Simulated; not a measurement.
# Be2Br3: a trial structure relaxed, part 2 of 2

Aim: relax Be2Br3 from this start, Zr3Ga2 type (P4/mbm, No. 127), and see where it ends.

DFT PBE, scalar-relativistic, plane waves, PAW. Earlier steps stand in the parts before.

**4. Relaxing cell and atoms**

input.yaml

```yaml
crystal:
  lattice:
    - [7.6712027494, 0.0, 0.0]
    - [0.0, 7.6712027494, 0.0]
    - [0.0, 0.0, 3.9168670865]
  atoms:
    - { symbol: Be, position: [0.2439273619, 0.7439273619, 0.0] }
    - { symbol: Be, position: [0.2560726381, 0.2439273619, 0.0] }
    - { symbol: Be, position: [0.7560726381, 0.2560726381, 0.0] }
    - { symbol: Be, position: [0.7439273619, 0.7560726381, 0.0] }
    - { symbol: Br, position: [0.0, 0.0, 0.0] }
    - { symbol: Br, position: [0.5, 0.5, 0.0] }
    - { symbol: Br, position: [0.1532547695, 0.6532547695, 0.5] }
    - { symbol: Br, position: [0.3467452305, 0.1532547695, 0.5] }
    - { symbol: Br, position: [0.8467452305, 0.3467452305, 0.5] }
    - { symbol: Br, position: [0.6532547695, 0.8467452305, 0.5] }
basis:
  ecutwfc: 420
kpoints:
  mp_grid: { grid: [6, 6, 10] }
hamiltonian:
  xc: pbe
scf:
  occupations: { method: gaussian, width: 0.1 }
output:
  forces: true
  stress: true
  eigenvalues: true
relax:
  adjacent_minimum: "off"
  f_tol: 0.01
  max_steps: 80
  cell: { stress_tol: 0.05 }
```

The run is started by

```sh
$ dft run input.yaml --threads 1 --pin off --max-ram 2560MiB --backend cpu --events-out ev --progress --plain --runs-dir out
```

Output:

```text
Warning: RAYON_NUM_THREADS=1 ignored (pool sized by the plan → 1); use --threads N
Engine: dft, aarch64-unknown-linux-gnu
Pseudopotentials: kind: paw
Pseudopotential: Be, paw, valence charge 2, recommended cutoff 420 eV (normal), Be.paw
Pseudopotential: Br, paw, valence charge 7, recommended cutoff 420 eV (normal), Br.paw
Functional definition: PBE
  parameter kappa = 0.804
  parameter beta = 0.06672455060314922
  exchange = pbe_x(kappa = kappa, mu = beta*pi^2/3)
  correlation = pbe_c(beta = beta)
Crystal: 10 atoms, lattice volume = 230.497 Å³
Basis set: ecut = 420 eV, 4553 PW (Γ), exchange–correlation on 108×108×54 points (8 copies of the dense FFT grid, shifted against one another)
Bands: 35, of which v1, the nominal top of the filled ones, is band 25 counted from 1 (24 counted from 0)
Symmetry: 16 space group operations
Space group: P4/mbm (ITA 127), of the structure as read, at distance tolerance 6.1e-5 Å
k-points: 60 of 360
Non-local potential: Be, projectors of the file, l = 0: 2, l = 1: 2, l = 2: 1
Non-local potential: Br, projectors of the file, l = 0: 2, l = 1: 2, l = 2: 2
PAW form: soft (Blöchl's): semilocal exchange-correlation on the pseudo side does not see the compensation charge
PAW one-centre angular grid: Be, 110 points (default); XC on 64 Gauss nodes
PAW one-centre angular grid: Br, 110 points (default); XC on 64 Gauss nodes
Initial density: superposition of atomic densities (neutral atoms: chi_scale 0, normalization atom), corrected by the library's trained network
Initial wavefunctions: pseudopotential atomic-orbital guess
Functional: x = pbe(κ = 0.804, μ = 0.2195149727645171), c = pbe(β = 0.06672455060314922)
SCF iter   1: F=—  HF=-17070.774364 eV  |F-HF|=—  |Δ(HF+E_count)|=         —  Δρ=3.83e-3  dr2=6.46e-2  ethr=1.77e-3  ⟨swp⟩=11.0  Hψ=13439  notcnv=0  defer=10
preconditioner: auto → Kerker (q_TF=auto, 2.115 Å⁻¹)  [metal: Δε(μ)=0.022 eV  Ē_g=7.246 eV  σ=0.100 eV  W_gap=0.12  n_scr=38 (ndim 8)  ℏωp=15.1 eV  f_vac=0.000  D(μ)=2.98/eV (n_scr^D=8)]
SCF iter   2: F=—  HF=-17070.764045 eV  |F-HF|=—  |Δ(HF+E_count)|=   1.03e-2  Δρ=2.43e-3  dr2=2.84e-2  ethr=1.29e-4  ⟨swp⟩=1.6  Hψ=2821  notcnv=0  defer=13
SCF iter   3: F=—  HF=-17070.757498 eV  |F-HF|=—  |Δ(HF+E_count)|=   6.55e-3  Δρ=5.33e-4  dr2=1.14e-3  ethr=5.67e-5  ⟨swp⟩=2.4  Hψ=2997  notcnv=0  defer=13
SCF iter   4: F=—  HF=-17070.757763 eV  |F-HF|=—  |Δ(HF+E_count)|=   2.65e-4  Δρ=1.83e-4  dr2=2.07e-4  ethr=2.27e-6  ⟨swp⟩=2.2  Hψ=3178  notcnv=0  defer=13
SCF iter   5: F=—  HF=-17070.757779 eV  |F-HF|=—  |Δ(HF+E_count)|=   1.60e-5  Δρ=8.52e-5  dr2=5.63e-5  ethr=4.14e-7  ⟨swp⟩=2.5  Hψ=3127  notcnv=0  defer=13
SCF iter   6: F=—  HF=-17070.757946 eV  |F-HF|=—  |Δ(HF+E_count)|=   1.67e-4  Δρ=2.67e-5  dr2=3.55e-6  ethr=1.13e-7  ⟨swp⟩=2.2  Hψ=3202  notcnv=0  defer=13
SCF iter   7: F=—  HF=-17070.757947 eV  |F-HF|=—  |Δ(HF+E_count)|=   1.18e-6  Δρ=8.56e-6  dr2=2.60e-7  ethr=7.09e-9  ⟨swp⟩=2.0  Hψ=3100  notcnv=0  defer=13
SCF iter   8: F=-17070.757947 eV  HF=-17070.757947 eV  |F-HF|=5.52e-9  |Δ(HF+E_count)|=   1.04e-7  Δρ=1.50e-6  dr2=7.27e-9  ethr=2.00e-10  ⟨swp⟩=12.0  Hψ=11170  notcnv=0
SCF 1 converged in 8 iterations: F = -17070.757947 eV  dr2 = 7.27e-9
relax step   1: F+E_penalty+E_count = -17070.75794727 eV  Δ(F+E_penalty+E_count) = +0.000e0 eV  max|allowed force component| = 2.181e-2 eV/Å  Δτ_max = 0.0000 Å  P = -0.128 GPa  Ω = 230.497 Å³  (8 SCF iters, dr2 threshold 1.00e-7 eV, accepted)
Crystal: 10 atoms, lattice volume = 227.789 Å³
Basis set: ecut = 420 eV, 4481 PW (Γ), exchange–correlation on 108×108×54 points (8 copies of the dense FFT grid, shifted against one another)
Initial density: handed on by an earlier stage of this run
Initial wavefunctions: those handed on with the density
iter 1 solved again at ethr=1.16e-5 eV; its pass at ethr=3.10e-3 eV (dr2=5.78e-3 eV) is discarded
SCF iter   1: F=—  HF=-17070.739356 eV  |F-HF|=—  |Δ(HF+E_count)|=         —  Δρ=2.11e-3  dr2=6.27e-3  ethr=1.16e-5  ⟨swp⟩=2.2  Hψ=12938  notcnv=0
preconditioner: auto → Kerker (q_TF=auto, 2.119 Å⁻¹)  [metal: Δε(μ)=0.004 eV  Ē_g=7.331 eV  σ=0.100 eV  W_gap=0.02  n_scr=38 (ndim 8)  ℏωp=15.2 eV  f_vac=0.000  D(μ)=3.19/eV (n_scr^D=8)]
SCF iter   2: F=—  HF=-17070.739397 eV  |F-HF|=—  |Δ(HF+E_count)|=   4.02e-5  Δρ=1.24e-3  dr2=2.38e-3  ethr=1.16e-5  ⟨swp⟩=1.0  Hψ=2100  notcnv=0
SCF iter   3: F=—  HF=-17070.739600 eV  |F-HF|=—  |Δ(HF+E_count)|=   2.03e-4  Δρ=1.54e-4  dr2=7.43e-5  ethr=4.77e-6  ⟨swp⟩=2.5  Hψ=3449  notcnv=0
SCF iter   4: F=—  HF=-17070.739503 eV  |F-HF|=—  |Δ(HF+E_count)|=   9.70e-5  Δρ=5.47e-5  dr2=1.10e-5  ethr=1.49e-7  ⟨swp⟩=2.1  Hψ=3551  notcnv=0
SCF iter   5: F=—  HF=-17070.739672 eV  |F-HF|=—  |Δ(HF+E_count)|=   1.69e-4  Δρ=1.65e-5  dr2=1.75e-6  ethr=2.21e-8  ⟨swp⟩=2.3  Hψ=3320  notcnv=0
SCF iter   6: F=—  HF=-17070.739673 eV  |F-HF|=—  |Δ(HF+E_count)|=   7.66e-7  Δρ=5.41e-6  dr2=1.65e-7  ethr=3.51e-9  ⟨swp⟩=2.1  Hψ=3297  notcnv=0
SCF iter   7: F=-17070.739673 eV  HF=-17070.739673 eV  |F-HF|=6.16e-9  |Δ(HF+E_count)|=   4.33e-8  Δρ=1.85e-6  dr2=2.27e-8  ethr=1.40e-10  ⟨swp⟩=6.8  Hψ=8659  notcnv=0
SCF 2 converged in 7 iterations: F = -17070.739673 eV  dr2 = 2.27e-8
relax step   2: F+E_penalty+E_count = -17070.73967303 eV  Δ(F+E_penalty+E_count) = +1.827e-2 eV  max|allowed force component| = 1.187e-1 eV/Å  Δτ_max = 0.0573 Å  P = +0.145 GPa  Ω = 227.789 Å³  energy of the carried Pulay correction = +2.417e-4 eV  (7 SCF iters, dr2 threshold 7.01e-8 eV, rejected (line search))
Crystal: 10 atoms, lattice volume = 229.630 Å³
Basis set: ecut = 420 eV, 4529 PW (Γ), exchange–correlation on 108×108×54 points (8 copies of the dense FFT grid, shifted against one another)
iter 1 solved again at ethr=1.01e-5 eV; its pass at ethr=3.10e-3 eV (dr2=5.04e-3 eV) is discarded
SCF iter   1: F=—  HF=-17070.758430 eV  |F-HF|=—  |Δ(HF+E_count)|=         —  Δρ=1.88e-3  dr2=4.80e-3  ethr=1.01e-5  ⟨swp⟩=2.3  Hψ=12848  notcnv=0
preconditioner: auto → Kerker (q_TF=auto, 2.116 Å⁻¹)  [metal: Δε(μ)=0.016 eV  Ē_g=7.305 eV  σ=0.100 eV  W_gap=0.09  n_scr=38 (ndim 8)  ℏωp=15.1 eV  f_vac=0.000  D(μ)=3.13/eV (n_scr^D=8)]
SCF iter   2: F=—  HF=-17070.758573 eV  |F-HF|=—  |Δ(HF+E_count)|=   1.44e-4  Δρ=1.10e-3  dr2=1.83e-3  ethr=9.60e-6  ⟨swp⟩=1.0  Hψ=2100  notcnv=0
SCF iter   3: F=—  HF=-17070.758814 eV  |F-HF|=—  |Δ(HF+E_count)|=   2.40e-4  Δρ=1.37e-4  dr2=6.34e-5  ethr=3.66e-6  ⟨swp⟩=2.8  Hψ=3496  notcnv=0
SCF iter   4: F=—  HF=-17070.758805 eV  |F-HF|=—  |Δ(HF+E_count)|=   8.51e-6  Δρ=5.06e-5  dr2=8.89e-6  ethr=1.27e-7  ⟨swp⟩=2.1  Hψ=3417  notcnv=0
SCF iter   5: F=—  HF=-17070.758805 eV  |F-HF|=—  |Δ(HF+E_count)|=   2.57e-7  Δρ=1.50e-5  dr2=1.60e-6  ethr=1.78e-8  ⟨swp⟩=2.3  Hψ=3326  notcnv=0
SCF iter   6: F=—  HF=-17070.758973 eV  |F-HF|=—  |Δ(HF+E_count)|=   1.68e-4  Δρ=4.84e-6  dr2=1.45e-7  ethr=3.20e-9  ⟨swp⟩=2.1  Hψ=3261  notcnv=0
SCF iter   7: F=—  HF=-17070.758973 eV  |F-HF|=—  |Δ(HF+E_count)|=   2.01e-8  Δρ=1.76e-6  dr2=2.07e-8  ethr=2.89e-10  ⟨swp⟩=2.2  Hψ=3279  notcnv=0
SCF iter   8: F=—  HF=-17070.758973 eV  |F-HF|=—  |Δ(HF+E_count)|=  2.55e-10  Δρ=4.81e-7  dr2=9.01e-10  ethr=4.13e-11  ⟨swp⟩=2.1  Hψ=3199  notcnv=0
SCF iter   9: F=-17070.758973 eV  HF=-17070.758973 eV  |F-HF|=1.46e-11  |Δ(HF+E_count)|=  7.13e-10  Δρ=1.13e-7  dr2=4.77e-11  ethr=1.00e-12  ⟨swp⟩=6.2  Hψ=8613  notcnv=0
SCF 3 converged in 9 iterations: F = -17070.758973 eV  dr2 = 4.77e-11
relax step   3: F+E_penalty+E_count = -17070.75897323 eV  Δ(F+E_penalty+E_count) = -1.026e-3 eV  max|allowed force component| = 9.381e-3 eV/Å  Δτ_max = 0.0064 Å  P = -0.045 GPa  Ω = 229.630 Å³  energy of the carried Pulay correction = +7.710e-5 eV  (9 SCF iters, accepted)
Crystal: 10 atoms, lattice volume = 229.678 Å³
iter 1 solved again at ethr=5.26e-8 eV; its pass at ethr=3.10e-3 eV (dr2=2.63e-5 eV) is discarded
SCF iter   1: F=—  HF=-17070.758879 eV  |F-HF|=—  |Δ(HF+E_count)|=         —  Δρ=1.15e-4  dr2=3.45e-5  ethr=5.26e-8  ⟨swp⟩=3.0  Hψ=11807  notcnv=0
preconditioner: auto → Kerker (q_TF=auto, 2.116 Å⁻¹)  [metal: Δε(μ)=0.006 eV  Ē_g=7.298 eV  σ=0.100 eV  W_gap=0.04  n_scr=38 (ndim 8)  ℏωp=15.1 eV  f_vac=0.000  D(μ)=3.16/eV (n_scr^D=8)]
SCF iter   2: F=—  HF=-17070.758851 eV  |F-HF|=—  |Δ(HF+E_count)|=   2.81e-5  Δρ=6.93e-5  dr2=1.30e-5  ethr=5.26e-8  ⟨swp⟩=1.9  Hψ=2276  notcnv=0
SCF iter   3: F=—  HF=-17070.758853 eV  |F-HF|=—  |Δ(HF+E_count)|=   1.90e-6  Δρ=1.02e-5  dr2=3.17e-7  ethr=2.59e-8  ⟨swp⟩=2.2  Hψ=3346  notcnv=0
SCF iter   4: F=—  HF=-17070.759020 eV  |F-HF|=—  |Δ(HF+E_count)|=   1.67e-4  Δρ=3.13e-6  dr2=4.09e-8  ethr=6.34e-10  ⟨swp⟩=2.8  Hψ=3599  notcnv=0
SCF iter   5: F=-17070.759020 eV  HF=-17070.759020 eV  |F-HF|=1.45e-9  |Δ(HF+E_count)|=   2.18e-8  Δρ=7.22e-7  dr2=1.45e-9  ethr=1.78e-11  ⟨swp⟩=6.9  Hψ=9505  notcnv=0
SCF 4 converged in 5 iterations: F = -17070.759020 eV  dr2 = 1.45e-9
relax step   4: F+E_penalty+E_count = -17070.75902047 eV  Δ(F+E_penalty+E_count) = -4.724e-5 eV  max|allowed force component| = 4.068e-3 eV/Å  Δτ_max = 0.0050 Å  P = -0.108 GPa  Ω = 229.678 Å³  energy of the carried Pulay correction = +7.285e-5 eV  (5 SCF iters, dr2 threshold 8.90e-9 eV, accepted)
Crystal: 10 atoms, lattice volume = 228.870 Å³
Basis set: ecut = 420 eV, 4497 PW (Γ), exchange–correlation on 108×108×54 points (8 copies of the dense FFT grid, shifted against one another)
iter 1 solved again at ethr=1.43e-7 eV; its pass at ethr=3.10e-3 eV (dr2=7.14e-5 eV) is discarded
SCF iter   1: F=—  HF=-17070.759195 eV  |F-HF|=—  |Δ(HF+E_count)|=         —  Δρ=1.16e-4  dr2=6.58e-5  ethr=1.43e-7  ⟨swp⟩=3.1  Hψ=11470  notcnv=0
preconditioner: auto → Kerker (q_TF=auto, 2.117 Å⁻¹)  [metal: Δε(μ)=0.002 eV  Ē_g=7.309 eV  σ=0.100 eV  W_gap=0.01  n_scr=38 (ndim 8)  ℏωp=15.1 eV  f_vac=0.000  D(μ)=3.13/eV (n_scr^D=8)]
SCF iter   2: F=—  HF=-17070.759159 eV  |F-HF|=—  |Δ(HF+E_count)|=   3.55e-5  Δρ=7.13e-5  dr2=2.67e-5  ethr=1.32e-7  ⟨swp⟩=1.0  Hψ=2100  notcnv=0
SCF iter   3: F=—  HF=-17070.759316 eV  |F-HF|=—  |Δ(HF+E_count)|=   1.57e-4  Δρ=1.49e-5  dr2=1.07e-6  ethr=5.33e-8  ⟨swp⟩=2.2  Hψ=3290  notcnv=0
SCF iter   4: F=—  HF=-17070.759316 eV  |F-HF|=—  |Δ(HF+E_count)|=   2.71e-8  Δρ=4.45e-6  dr2=1.31e-7  ethr=2.13e-9  ⟨swp⟩=2.4  Hψ=3345  notcnv=0
SCF iter   5: F=-17070.759316 eV  HF=-17070.759316 eV  |F-HF|=4.33e-9  |Δ(HF+E_count)|=   2.70e-8  Δρ=1.71e-6  dr2=1.64e-8  ethr=1.31e-10  ⟨swp⟩=6.8  Hψ=9354  notcnv=0
SCF 5 converged in 5 iterations: F = -17070.759316 eV  dr2 = 1.64e-8
relax step   5: F+E_penalty+E_count = -17070.75931606 eV  Δ(F+E_penalty+E_count) = -2.956e-4 eV  max|allowed force component| = 1.214e-3 eV/Å  Δτ_max = 0.0014 Å  P = +0.002 GPa  Ω = 228.870 Å³  energy of the carried Pulay correction = +1.449e-4 eV  (5 SCF iters, dr2 threshold 6.53e-8 eV, accepted)
Initial wavefunctions: pseudopotential atomic-orbital guess (no wavefunctions were taken with the density)
iter 1 solved again at ethr=1.93e-6 eV; its pass at ethr=3.10e-3 eV (dr2=9.64e-4 eV) is discarded
SCF iter   1: F=—  HF=-17070.759041 eV  |F-HF|=—  |Δ(HF+E_count)|=         —  Δρ=4.42e-6  dr2=4.02e-8  ethr=1.93e-6  ⟨swp⟩=3.1  Hψ=18270  notcnv=0
eigensolver tolerance schedule: the retry pair's looser diagonalisation over-reported the residual by 23980.25 of it (diagonalisation noise at an unbounded share of the residual, at the tolerance the schedule requests for it); recorded, not acted on — ethr = c·dr2/N_el stays at c = 1.0e-1
preconditioner: auto → Kerker (q_TF=auto, 2.117 Å⁻¹)  [metal: Δε(μ)=0.002 eV  Ē_g=7.311 eV  σ=0.100 eV  W_gap=0.01  n_scr=38 (ndim 8)  ℏωp=15.1 eV  f_vac=0.000  D(μ)=3.13/eV (n_scr^D=8)]
SCF iter   2: F=—  HF=-17070.759181 eV  |F-HF|=—  |Δ(HF+E_count)|=   1.39e-4  Δρ=2.27e-6  dr2=9.42e-9  ethr=8.04e-11  ⟨swp⟩=4.3  Hψ=5981  notcnv=0
SCF iter   3: F=—  HF=-17070.759181 eV  |F-HF|=—  |Δ(HF+E_count)|=   7.11e-9  Δρ=1.23e-6  dr2=4.84e-9  ethr=1.88e-11  ⟨swp⟩=1.2  Hψ=2227  notcnv=0
SCF iter   4: F=—  HF=-17070.759181 eV  |F-HF|=—  |Δ(HF+E_count)|=   2.23e-9  Δρ=3.32e-7  dr2=6.27e-10  ethr=9.69e-12  ⟨swp⟩=2.1  Hψ=3206  notcnv=0
SCF iter   5: F=-17070.759181 eV  HF=-17070.759181 eV  |F-HF|=3.64e-12  |Δ(HF+E_count)|=  6.55e-11  Δρ=8.00e-8  dr2=3.92e-11  ethr=1.00e-12  ⟨swp⟩=6.2  Hψ=10682  notcnv=0
SCF 6 converged in 5 iterations: F = -17070.759181 eV  dr2 = 3.92e-11
relax step   6: F+E_penalty+E_count = -17070.75918054 eV  Δ(F+E_penalty+E_count) = +1.355e-4 eV  max|allowed force component| = 1.227e-3 eV/Å  Δτ_max = 0.0000 Å  P = +0.002 GPa  Ω = 228.870 Å³  stress off target by 2.06e-2 GPa  SCF on the basis re-selected at this cell (its energy is not comparable with the rows above)  (5 SCF iters)
basis re-selected at this cell: Δ(F+E_penalty+E_count) = +1.355e-4 eV, ΔP = +0.000 GPa vs the last step (what re-selecting the basis moved, of the pressure what is left beyond the Pulay correction that the steps carried, after the strain that the cell walked since its last selection, with what the two solves' SCF thresholds leave and, on support functions, any second-order correction that the steps lacked; it is no measure of the basis error at this ecutwfc). This SCF's stress stands 2.06e-2 GPa from its target on what of the cell is left free (relax.cell.stress_tol is 5.00e-2 GPa) and its largest allowed force component is 1.23e-3 eV/Å (relax.f_tol is 1.00e-2 eV/Å): within both
SCF converged after 5 iterations
Free energy (F): -17070.759181 eV
Harris-Foulkes:  -17070.759181 eV  (|F-HF|=3.64e-12)
Internal energy: -17070.743550 eV  (E = F + TS)
E sigma→0 (E₀):  -17070.751365 eV
Entropy (-TS):   -0.015630 eV (-1.563 meV/atom)
Fermi energy:    5.747821 eV
--- Per-component energies (eV) ---
  E_band       = -107.666284
  E_kinetic    = 864.260505
  E_local      = -1323.564332  (includes V_loc(G=0)·N_el)
  E_nonlocal   = 440.904610
  E_hartree    = 339.091048
  E_xc         = -1656.111605
  E_vxc        = -692.139601  (∫ρ·V_xc dr)
  E_paw        = -13717.951142  (= ΣΔE_a)
  E_vpaw       = -75.309564  (= ΣTr[D̂ρ^β])
  E_aug_tail   = -0.000002  (compensation charges beyond the density's cutoff)
  E_ewald      = -2017.372632
  E_smearing   = -0.015630  (= −TS)
  E_closure    = 0.000000  (closes the sum)
  Σ components = -17070.759181   (vs F -17070.759181, Δ=0.00e0)
--- Forces (eV/Å), atoms counted from 1 ---
  atom   1  Be     0.00035068     0.00035068     0.00000000
  atom   2  Be    -0.00035068     0.00035068     0.00000000
  atom   3  Be    -0.00035068    -0.00035068     0.00000000
  atom   4  Be     0.00035068    -0.00035068     0.00000000
  atom   5  Br    -0.00000000     0.00000000     0.00000000
  atom   6  Br    -0.00000000    -0.00000000     0.00000000
  atom   7  Br    -0.00122697    -0.00122697     0.00000000
  atom   8  Br     0.00122697    -0.00122697     0.00000000
  atom   9  Br     0.00122697     0.00122697     0.00000000
  atom  10  Br    -0.00122697     0.00122697     0.00000000
  max |Σ_I F_I| component: 4.77e-18 eV/Å
--- Stress (GPa, compression-positive) ---
        0.012849       0.000000       0.000000
        0.000000       0.012849       0.000000
        0.000000       0.000000      -0.020647
  P = ⅓ Tr σ = 0.0017 GPa (0.017 kbar)
--- Band table (eV; the first three rows and the last of 60) ---
  k-point 0: bands = ["-11.9979", "-11.5939", "-11.4791", "-11.4791", "-10.5996", "-10.2972", "-1.2366", "-1.2366", "-1.0536", "-0.7486", "-0.3165", "-0.3165", "-0.2885", "0.1033", "0.1033", "0.1318", "0.6746", "1.3091", "1.9602", "1.9602", "2.5239", "2.6654", "2.6654", "2.9045", "4.4593", "5.7463", "6.6047", "7.2167", "7.2167", "7.3222", "7.4133", "7.4133", "7.7621", "8.7800", "9.3416"]
  k-point 1: bands = ["-11.9667", "-11.5770", "-11.4614", "-11.4614", "-10.5849", "-10.3073", "-1.1926", "-1.1926", "-1.0201", "-0.9451", "-0.7206", "-0.7206", "-0.5110", "0.1275", "0.3849", "0.3849", "0.5712", "1.3494", "2.0078", "2.0078", "2.5548", "2.5670", "2.5670", "2.7151", "4.7753", "5.8346", "6.6675", "7.2078", "7.2078", "7.5493", "7.6619", "7.6619", "7.7550", "8.5963", "9.5027"]
  k-point 2: bands = ["-11.8801", "-11.5319", "-11.4143", "-11.4143", "-10.5460", "-10.3388", "-1.4583", "-1.4583", "-1.3801", "-1.0327", "-0.9071", "-0.8761", "-0.8761", "0.1004", "0.3016", "0.6870", "0.6870", "1.4599", "2.0689", "2.0689", "2.2786", "2.2786", "2.3267", "2.6675", "5.4252", "5.4419", "7.0864", "7.0864", "7.5751", "7.7045", "8.0912", "8.2555", "8.5053", "8.5053", "9.8770"]
  k-point 59: bands = ["-11.5033", "-11.5033", "-11.2899", "-11.2899", "-10.4558", "-10.4558", "-2.7112", "-2.7112", "-1.8889", "-1.8889", "-0.2436", "-0.2436", "-0.1454", "-0.1454", "0.4366", "0.4366", "1.2650", "1.2650", "1.4291", "1.4291", "1.6659", "1.6659", "2.5422", "2.5422", "5.3104", "5.3104", "6.3848", "6.3848", "7.0653", "7.0653", "9.5604", "9.5604", "10.4916", "10.4916", "10.8712"]
--- Relaxed structure (5 steps of the walk, 4 accepted, 1 SCFs on fresh bases) ---
  F+E_penalty+E_count = -17070.75918054 eV   max|allowed force component| = 1.227e-3 eV/Å   (the final SCF, on the basis selected at the relaxed cell)
  cell:  # Å, volume = 228.8698 Å³
    - [7.647146006756131, 1.1671600511536529e-34, 0.0]
    - [1.1671600511536529e-34, 7.647146006756131, 0.0]
    - [0.0, 0.0, 3.9137192176897644]
  atoms:
    - { symbol: Be, position: [0.24422791130957813, 0.7442279113095781, 0.0] }
    - { symbol: Be, position: [0.25577208869042184, 0.24422791130957813, 0.0] }
    - { symbol: Be, position: [0.7557720886904218, 0.25577208869042184, 0.0] }
    - { symbol: Be, position: [0.7442279113095781, 0.7557720886904218, 0.0] }
    - { symbol: Br, position: [-2.5440129458533027e-20, -1.0600053941055457e-20, 0.0] }
    - { symbol: Br, position: [0.5, 0.5, 0.0] }
    - { symbol: Br, position: [0.15269470054594278, 0.6526947005459428, 0.5] }
    - { symbol: Br, position: [0.34730529945405714, 0.15269470054594278, 0.5] }
    - { symbol: Br, position: [0.8473052994540571, 0.34730529945405714, 0.5] }
    - { symbol: Br, position: [0.6526947005459428, 0.8473052994540571, 0.5] }
```

Run time: 3.7 min. Hardware: 1 thread of Arm Neoverse V1, shared host; peak memory 0.64 GiB.

Step by step:

```csv
step,E - E(step 1) (eV/cell),largest force component (eV/Å),pressure (GPa),volume (Å³)
1,0.0000,0.0218,-0.13,230.50
2,0.0183,0.1187,0.14,227.79
3,-0.0010,0.0094,-0.05,229.63
4,-0.0011,0.0041,-0.11,229.68
5,-0.0014,0.0012,0.00,228.87
6,-0.0012,0.0012,0.00,228.87
```

Step 1 is the start. Step 6 repeats the geometry before it on a plane-wave basis chosen anew for that cell, so its energy need not be comparable with the rows above. Step 2 was tried and not accepted.

|  | before | after | change |
| --- | --- | --- | --- |
| a (Å) | 7.671 | 7.647 | -0.3 % |
| b (Å) | 7.671 | 7.647 | -0.3 % |
| c (Å) | 3.917 | 3.914 | -0.1 % |
| volume (Å³/atom) | 23.05 | 22.89 | -0.7 % |
| shortest distance (Å) | 2.192 | 2.193 | +0.1 % |
| space group (0.01 Å) | P4/mbm | P4/mbm | same |

The run keeps the 16 symmetry operations of the start, so it could not have lowered the symmetry.

**5. Results**

This closing draws on all 2 parts. Changes of volume or cell count from the first structure of part 1.

Formation energies count from the elements, computed with the same settings in runs not shown here.

```
                          quantity                                                                      value
                              cell  a = 7.647 Å, b = 7.647 Å, c = 3.914 Å, α = 90.00°, β = 90.00°, γ = 90.00°
                       space group                                                           P4/mbm (No. 127)
                            volume                                                              22.89 Å³/atom
                   gap on the mesh                                                               none (metal)
formation energy from the elements                                                             -0.060 eV/atom
```

What this shows: The space group stayed P4/mbm, and from the first guess the volume went from 24.55 to 22.89 Å³/atom. With -0.06 eV/atom it lies under the elements, which doesn't yet make it stable against other compounds of them. The final runs have no spin polarisation, so no magnetic state was tried and one may lie lower.
